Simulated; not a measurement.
# CH3FO2Si: geometry optimisation

Aim: relax CH3FO2Si at this level.

Method: RKS PBE0-D4/def2-SVPD; program: unnamed code.

### 1 The starting structure

8 atoms, charge 0, spin multiplicity 1.

Atoms are counted from 1 here; the program's logs count them from 0.

Bond lengths: O1–Si2 1.666 Å, O1–H6 0.974 Å, Si2–O3 1.722 Å, Si2–C4 1.840 Å, Si2–H7 1.483 Å, O3–C4 1.442 Å, C4–F5 1.392 Å, C4–H8 1.105 Å. Angles: Si2–O1–H6 116.5°, O1–Si2–O3 119.6°, O1–Si2–C4 122.8°, O1–Si2–H7 107.0°, O3–Si2–C4 47.6°, O3–Si2–H7 116.9°, C4–Si2–H7 128.9°, Si2–O3–C4 70.5°, Si2–C4–O3 61.9°, Si2–C4–F5 117.8°, Si2–C4–H8 131.6°, O3–C4–F5 112.1°, O3–C4–H8 114.1°, F5–C4–H8 108.2°.

Coordinates:

```tsv
atom	x (Å)	y (Å)	z (Å)
O1	-0.3927	1.4119	1.2640
Si2	0.5930	0.4140	0.3648
O3	0.3081	-1.2840	0.3602
C4	-0.0562	-0.7315	-0.9212
F5	-1.4318	-0.7591	-1.1319
H6	-1.3509	1.2551	1.1919
H7	1.9889	0.8591	0.5970
H8	0.4338	-1.2228	-1.7808
```

### 2 Relaxation

input.yaml

```yaml
crystal:
  periodic: [false, false, false]
  atoms:
    - { symbol: O, position_ang: [-0.392657, 1.411948, 1.264001] }
    - { symbol: Si, position_ang: [0.593033, 0.414005, 0.36475] }
    - { symbol: O, position_ang: [0.308051, -1.284018, 0.360231] }
    - { symbol: C, position_ang: [-0.056245, -0.731473, -0.921203] }
    - { symbol: F, position_ang: [-1.431838, -0.75909, -1.13185] }
    - { symbol: H, position_ang: [-1.350941, 1.255148, 1.191935] }
    - { symbol: H, position_ang: [1.988877, 0.859133, 0.59698] }
    - { symbol: H, position_ang: [0.433821, -1.222754, -1.780844] }
basis:
  gaussian: { orbitals: def2-SVPD }
hamiltonian:
  xc: pbe0
  dispersion: d4
output:
  forces: true
relax:
  f_tol: 0.003
  max_steps: 120
```

Run with:

```sh
> dft run input.yaml --threads 1 --pin off --max-ram 2560MiB --backend cpu --events-out ev --progress --plain --runs-dir out
```

Log (excerpt; [...] marks lines left out):

```text
Warning: RAYON_NUM_THREADS=1 ignored (pool sized by the plan → 1); use --threads N
[...]
Functional definition: PBE0
[...]
1161 factors; their error is unknown
[...]
mean field -15755.54813499 eV, -579.0057144669 hartree, gradient 4.6e-5 eV, S^2 0.000000; 0 other end points of the search recorded, 0 dependent functions left out
[...]
reference -15755.54817051 eV, -579.0057157720 hartree; 24, 24 occupied and 113, 113 virtual orbitals, 1161 factors
relax step   1: F+E_penalty+E_count = -15755.67177260 eV  Δ(F+E_penalty+E_count) = +0.000e0 eV  max|allowed force component| = 7.830e-1 eV/Å  Δτ_max = 0.0000 Å  (27 SCF iters, accepted)
[...]
relax step   3: F+E_penalty+E_count = -15755.70778620 eV  Δ(F+E_penalty+E_count) = -8.391e-3 eV  max|allowed force component| = 5.497e-2 eV/Å  Δτ_max = 0.0150 Å  (31 SCF iters, accepted)
[...]
relax step   5: F+E_penalty+E_count = -15755.70834701 eV  Δ(F+E_penalty+E_count) = -2.902e-4 eV  max|allowed force component| = 2.272e-2 eV/Å  Δτ_max = 0.0125 Å  (32 SCF iters, accepted)
[...]
relax step   7: F+E_penalty+E_count = -15755.70841080 eV  Δ(F+E_penalty+E_count) = -6.379e-5 eV  max|allowed force component| = 5.921e-3 eV/Å  Δτ_max = 0.0043 Å  (33 SCF iters, accepted)
[...]
relax step   8: F+E_penalty+E_count = -15755.70842635 eV  Δ(F+E_penalty+E_count) = -1.555e-5 eV  max|allowed force component| = 4.593e-3 eV/Å  Δτ_max = 0.0059 Å  (33 SCF iters, accepted)
[...]
relax step   9: F+E_penalty+E_count = -15755.70842962 eV  Δ(F+E_penalty+E_count) = -3.264e-6 eV  max|allowed force component| = 1.460e-3 eV/Å  Δτ_max = 0.0005 Å  (21 SCF iters, accepted)
1161 factors; their error is unknown
mean field -15755.58438730 eV, -579.0070467145 hartree, gradient 5.1e-5 eV, S^2 0.000000; 1 other end points of the search recorded, 0 dependent functions left out
[...]
reference -15755.58442280 eV, -579.0070480193 hartree; 24, 24 occupied and 113, 113 virtual orbitals, 1161 factors
Total energy: -15755.70846512 eV, -579.0116064905 hartree
Atom 0 at    -0.390813     1.396303     1.247155 Å, force    -0.000467     0.000939     0.000670 eV/Å
Atom 1 at     0.584132     0.405048     0.366385 Å, force     0.000354    -0.000383     0.000023 eV/Å
Atom 2 at     0.289567    -1.265393     0.357785 Å, force    -0.001035     0.000112     0.000063 eV/Å
Atom 3 at    -0.056857    -0.724525    -0.915222 Å, force     0.000560    -0.001460    -0.000346 eV/Å
Atom 4 at    -1.409352    -0.756857    -1.133839 Å, force     0.000936     0.000247     0.000682 eV/Å
Atom 5 at    -1.341435     1.252538     1.207526 Å, force    -0.000224    -0.000126    -0.000044 eV/Å
Atom 6 at     1.972199     0.849050     0.572915 Å, force     0.000231     0.000252    -0.000211 eV/Å
Atom 7 at     0.444660    -1.213265    -1.758705 Å, force    -0.000357     0.000419    -0.000837 eV/Å
Dipole moment:     0.181107     0.308872    -0.068147 e Å
```

Run time: 47 s. Hardware: 1 thread of Intel Xeon Platinum 8488C (Sapphire Rapids), shared host; peak memory 0.3 GiB.

Relaxation path:

```tsv
step	energy from step 1 (eV)	largest force component (eV/Å)
1	0.0000	0.7830
2	-0.0276	0.4658
3	-0.0360	0.0550
4	-0.0363	0.0327
5	-0.0366	0.0227
6	-0.0365	0.0566
7	-0.0366	0.0059
8	-0.0367	0.0046
9	-0.0367	0.0015
```

Bonds that changed most:

```tsv
bond	before (Å)	after (Å)	change (Å)
Si2–O3	1.722	1.696	-0.026
C4–F5	1.392	1.370	-0.021
O1–Si2	1.666	1.646	-0.020
O3–C4	1.442	1.426	-0.016
Si2–C4	1.840	1.825	-0.016
Si2–H7	1.483	1.472	-0.011
O1–H6	0.974	0.962	-0.011
C4–H8	1.105	1.096	-0.008
```

### 3 Summary of results

| quantity | value |
| --- | --- |
| energy gained | 0.0367 eV |
| root mean square move | 0.022 Å |
| dipole moment | 1.75 D |

What this shows: Bond lengths: O1–Si2 1.646 Å, O1–H6 0.962 Å, Si2–O3 1.696 Å, Si2–C4 1.825 Å, Si2–H7 1.472 Å, O3–C4 1.426 Å, C4–F5 1.370 Å, C4–H8 1.096 Å. Angles: Si2–O1–H6 118.2°, O1–Si2–O3 119.5°, O1–Si2–C4 122.7°, O1–Si2–H7 107.6°, O3–Si2–C4 47.6°, O3–Si2–H7 117.5°, C4–Si2–H7 128.1°, Si2–O3–C4 70.9°, Si2–C4–O3 61.5°, Si2–C4–F5 118.3°, Si2–C4–H8 131.0°, O3–C4–F5 111.9°, O3–C4–H8 114.0°, F5–C4–H8 108.6°. No frequencies were computed here.
